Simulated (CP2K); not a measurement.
**CH7NOSi (SMILES CO[SiH2]N) at PBE/DZVP-MOLOPT-SR-GTH (core potential)**

Aim: the energy change on altering one bond length of CH7NOSi at PBE/DZVP-MOLOPT-SR-GTH (core potential), from 2 runs. 

The results are computed with CP2K 2026.2.

1 further run of the same task is left out (set aside as unsound or not needed).

**1. The structure to begin with**

CH7NOSi: 11 atoms, total charge 0, spin state singlet. SMILES: `CO[SiH2]N`. The shape is that of a PBE0-D4/def2-TZVP optimisation. This is one conformer, not always the lowest.

Bond lengths: C1–O2 1.407 Å, O2–Si3 1.648 Å, Si3–N4 1.701 Å, C1–H5 1.097 Å, C1–H6 1.091 Å, C1–H7 1.097 Å, Si3–H8 1.488 Å, Si3–H9 1.488 Å, N4–H10 1.007 Å, N4–H11 1.007 Å. Some angles: C1–O2–Si3 122.1°, O2–Si3–N4 112.5°, O2–C1–H5 111.7°, O2–C1–H6 108.5°, O2–C1–H7 111.7°, O2–Si3–H8 108.4°, O2–Si3–H9 108.6°, N4–Si3–H8 108.4°, N4–Si3–H9 108.2°, Si3–N4–H10 120.7°.

**2. The energy at PBE/DZVP-MOLOPT-SR-GTH (core potential)**

Input file mol.inp:

```
&GLOBAL
 PROJECT mol
 RUN_TYPE ENERGY
 PRINT_LEVEL MEDIUM
&END GLOBAL
&FORCE_EVAL
 METHOD QS
 &DFT
  BASIS_SET_FILE_NAME BASIS_MOLOPT
  POTENTIAL_FILE_NAME GTH_POTENTIALS
  CHARGE 0
  MULTIPLICITY 1
  &QS
   METHOD GPW
   EPS_DEFAULT 1.0E-10
  &END QS
  # real-space grids
  &MGRID
   CUTOFF 400
   REL_CUTOFF 50
   NGRIDS 4
  &END MGRID
  &POISSON
   PERIODIC NONE
   POISSON_SOLVER MULTIPOLE
  &END POISSON
  # SCF settings
  &SCF
   SCF_GUESS ATOMIC
   EPS_SCF 1.0E-06
   MAX_SCF 50
   &OT ON
    MINIMIZER DIIS
    PRECONDITIONER FULL_ALL
   &END OT
   &OUTER_SCF
    EPS_SCF 1.0E-06
    MAX_SCF 8
   &END OUTER_SCF
  &END SCF
  &XC
   &XC_FUNCTIONAL PBE
   &END XC_FUNCTIONAL
  &END XC
  # extra output
  &PRINT
   &MOMENTS
    PERIODIC F
    REFERENCE COM
    MAX_MOMENT 1
   &END MOMENTS
   &MO_CUBES
    NLUMO 3
    NHOMO -1
    WRITE_CUBE F
   &END MO_CUBES
   &HIRSHFELD OFF
   &END HIRSHFELD
  &END PRINT
 &END DFT
 # structure
 &SUBSYS
  &CELL
   ABC [angstrom] 10.4 12 10.5
   PERIODIC NONE
  &END CELL
  &COORD
   UNIT bohr
   C     -1.2383375     3.2350222     0.9452410
   O     -1.1538668     0.9613037    -0.4291568
   Si     1.0087358    -1.2145270     0.1026121
   N      0.6513886    -3.7924914    -1.7833345
   H      0.4883052     4.3518503     0.6846478
   H     -2.8374238     4.3486378     0.2690970
   H     -1.4942064     2.8946825     2.9740510
   H      0.7972755    -2.0407152     2.7822438
   H      3.5424806    -0.1039349    -0.4008109
   H     -0.7623155    -5.0287502    -1.4802225
   H      1.1217414    -3.7189810    -3.6252506
  &END COORD
  &TOPOLOGY
   &CENTER_COORDINATES
   &END CENTER_COORDINATES
  &END TOPOLOGY
  &KIND C
   BASIS_SET DZVP-MOLOPT-SR-GTH-q4
   POTENTIAL GTH-PBE-q4
  &END KIND
  &KIND O
   BASIS_SET DZVP-MOLOPT-SR-GTH-q6
   POTENTIAL GTH-PBE-q6
  &END KIND
  &KIND Si
   BASIS_SET DZVP-MOLOPT-SR-GTH-q4
   POTENTIAL GTH-PBE-q4
  &END KIND
  &KIND N
   BASIS_SET DZVP-MOLOPT-SR-GTH-q5
   POTENTIAL GTH-PBE-q5
  &END KIND
  &KIND H
   BASIS_SET DZVP-MOLOPT-SR-GTH-q1
   POTENTIAL GTH-PBE-q1
  &END KIND
 &END SUBSYS
&END FORCE_EVAL
```

Command:

```console
$ OMP_NUM_THREADS=1 cp2k.psmp -i mol.inp > mol.out 2>&1
```

The log of the run:

```text
CP2K| version string:                                       CP2K version 2026.2
[...]
 GLOBAL| Method name                                                        CP2K
[...]
 GLOBAL| Run type                                                         ENERGY
[...]
 DFT| Spin restricted Kohn-Sham (RKS) calculation                            RKS
 DFT| Multiplicity                                                             1
[...]
 DFT| Charge                                                                   0
[...]
 FUNCTIONAL| PBE:
 QS| Method:                                                                 GPW
[...]
 QS| Density cutoff [a.u.]:                                                200.0
[...]
 QS| Relative density cutoff [a.u.]:                                        25.0
[...]
                             - Atoms:                                         11
[...]
                             - Spherical basis functions:                     87
[...]
 Number of electrons:                                                         26
[...]
     1 OT DIIS     0.15E+00    1.5     0.14589499       -37.5415947145 -3.75E+01
[...]
    27 OT DIIS     0.15E+00    1.7     0.00000063       -39.7797912067 -7.27E-11
  *** SCF run converged in    27 steps ***
[...]
  Overlap energy of the core charge distribution:               0.00000107265811
  Self energy of the core charge distribution:                -99.84314398573623
  Core Hamiltonian energy:                                     29.41144248477864
  Hartree energy:                                              42.25129019624782
  Exchange-correlation energy:                                -11.59938097464917
  Total energy:                                               -39.77979120670084
[...]
                     Mulliken Population Analysis
 #  Atom  Element  Kind  Atomic population                           Net charge
       1     C        1          4.171817                             -0.171817
       2     O        2          6.318437                             -0.318437
       3     Si       3          3.805504                              0.194496
       4     N        4          5.274884                             -0.274884
       5     H        5          0.917712                              0.082288
       6     H        5          0.915663                              0.084337
       7     H        5          0.917839                              0.082161
       8     H        5          0.949055                              0.050945
       9     H        5          0.948852                              0.051148
      10     H        5          0.890070                              0.109930
      11     H        5          0.890167                              0.109833
 # Total charge                             26.000000                  0.000000
[...]
  Dipole moment [Debye]
    X= -0.2910554E+00 Y=  0.4577397E-01 Z= -0.2033445E+00  Total=      0.3579909
[...]
 WARNING : did not converge in ot_eigensolver
 number of iterations          299  exceeded maximum
 current gradient / target gradient   3.9815899277930582E-005  /    1.0000000000000001E-005
[...]
 HOMO - LUMO gap [eV] :    6.989768
 ENERGY| Total FORCE_EVAL ( QS ) energy [hartree]            -39.779791206700835
[...]
```

Run time: 47 s. Hardware: 1 thread of Arm Neoverse V1, shared host; peak memory 0.96 GiB.

**3. The distorted shape**

Input file run.inp:

```
&global
  project run
  run_type ENERGY
  print_level MEDIUM
&end global

&force_eval
  method QS
  &dft
    basis_set_file_name BASIS_MOLOPT
    potential_file_name GTH_POTENTIALS
    charge 0
    multiplicity 1
    # Quickstep
    &qs
      method GPW
      eps_default 1.0E-10
    &end qs
    &mgrid
      cutoff 400
      rel_cutoff 50
      ngrids 4
    &end mgrid
    # isolated system
    &poisson
      periodic NONE
      poisson_solver MULTIPOLE
    &end poisson
    # self-consistent field
    &scf
      scf_guess ATOMIC
      eps_scf 1.0E-06
      max_scf 30
      &ot ON
        minimizer DIIS
        preconditioner FULL_ALL
      &end ot
      &outer_scf
        eps_scf 1.0E-06
        max_scf 8
      &end outer_scf
    &end scf
    # functional
    &xc
      &xc_functional PBE
      &end xc_functional
    &end xc
    # extra output
    &print
      &moments
        periodic F
        reference COM
        max_moment 1
      &end moments
      &mo_cubes
        nlumo 3
        nhomo -1
        write_cube F
      &end mo_cubes
      &hirshfeld OFF
      &end hirshfeld
    &end print
  &end dft
  # atoms, cell and kinds
  &subsys
    # box in angstrom
    &cell
      abc [angstrom] 10.4 12 11
      periodic NONE
    &end cell
    &coord
      C     -0.779751     1.692450     0.987555
      O     -0.735051     0.489250     0.260255
      Si     0.409349    -0.662150     0.541655
      N      0.220249    -2.026350    -0.456345
      H      0.133949     2.283450     0.849655
      H     -1.625951     2.281750     0.629755
      H     -0.915151     1.512350     2.061155
      H      0.297449    -1.099350     1.959655
      H      1.750149    -0.074450     0.275255
      H     -0.527851    -2.680550    -0.295945
      H      0.593600    -1.968000    -1.918400
    &end coord
    &topology
      &center_coordinates
      &end center_coordinates
    &end topology
    &kind C
      basis_set DZVP-MOLOPT-SR-GTH-q4
      potential GTH-PBE-q4
    &end kind
    &kind O
      basis_set DZVP-MOLOPT-SR-GTH-q6
      potential GTH-PBE-q6
    &end kind
    &kind Si
      basis_set DZVP-MOLOPT-SR-GTH-q4
      potential GTH-PBE-q4
    &end kind
    &kind N
      basis_set DZVP-MOLOPT-SR-GTH-q5
      potential GTH-PBE-q5
    &end kind
    &kind H
      basis_set DZVP-MOLOPT-SR-GTH-q1
      potential GTH-PBE-q1
    &end kind
  &end subsys
&end force_eval
```

Command:

```console
$ OMP_NUM_THREADS=1 cp2k.psmp -i run.inp > run.out 2>&1
```

The log of the run, cut to the lines that bear on the results:

```text
CP2K| version string:                                       CP2K version 2026.2
[...]
 GLOBAL| Method name                                                        CP2K
[...]
 GLOBAL| Run type                                                         ENERGY
[...]
 DFT| Spin restricted Kohn-Sham (RKS) calculation                            RKS
 DFT| Multiplicity                                                             1
[...]
 DFT| Charge                                                                   0
[...]
 FUNCTIONAL| PBE:
 QS| Method:                                                                 GPW
[...]
 QS| Density cutoff [a.u.]:                                                200.0
[...]
 QS| Relative density cutoff [a.u.]:                                        25.0
[...]
                             - Atoms:                                         11
[...]
                             - Spherical basis functions:                     87
[...]
 Number of electrons:                                                         26
[...]
     1 OT DIIS     0.15E+00    1.8     0.17922159       -37.4631153630 -3.75E+01
[...]
    27 OT DIIS     0.15E+00    1.9     0.00000084       -39.6974477917 -7.60E-11
  *** SCF run converged in    27 steps ***
[...]
  Overlap energy of the core charge distribution:               0.00000096064139
  Self energy of the core charge distribution:                -99.84314398573623
  Core Hamiltonian energy:                                     29.04799474237957
  Hartree energy:                                              42.56234048020338
  Exchange-correlation energy:                                -11.46463998914995
  Total energy:                                               -39.69744779166184
[...]
                     Mulliken Population Analysis
 #  Atom  Element  Kind  Atomic population                           Net charge
       1     C        1          4.173833                             -0.173833
       2     O        2          6.317401                             -0.317401
       3     Si       3          3.778169                              0.221831
       4     N        4          5.488378                             -0.488378
[...]
  Dipole moment [Debye]
    X= -0.1692277E+00 Y=  0.4943546E-01 Z= -0.5704357E+00  Total=      0.5970584
[...]
 HOMO - LUMO gap [eV] :    4.444401
 ENERGY| Total FORCE_EVAL ( QS ) energy [hartree]            -39.697447791661844
[...]
```

Wall time 54 s (1 thread of Arm Neoverse V1, shared host); peak memory 1 GiB.

**4. Outcome**

Level: PBE/DZVP-MOLOPT-SR-GTH (core potential).

| quantity | value |
| --- | --- |
| first shape: total energy | -39.77979 Eh |
| first shape: dipole moment | 0.36 D |
| first shape: HOMO energy | -6.31 eV |
| first shape: LUMO energy | 0.68 eV |
| first shape: HOMO–LUMO gap | 6.99 eV |
| distorted shape: total energy | -39.69745 Eh |
| distorted shape: dipole moment | 0.60 D |
| distorted shape: HOMO energy | -6.12 eV |
| distorted shape: LUMO energy | -1.68 eV |
| distorted shape: HOMO–LUMO gap | 4.44 eV |
| energy change with the N4–H11 bond stretched from 1.007 to 1.510 Å | 2.241 eV |

With the N4–H11 bond stretched from 1.007 to 1.510 Å the energy rises by 2.24 eV (52 kcal/mol). The first shape isn't relaxed at this level, so the change isn't measured from a minimum.
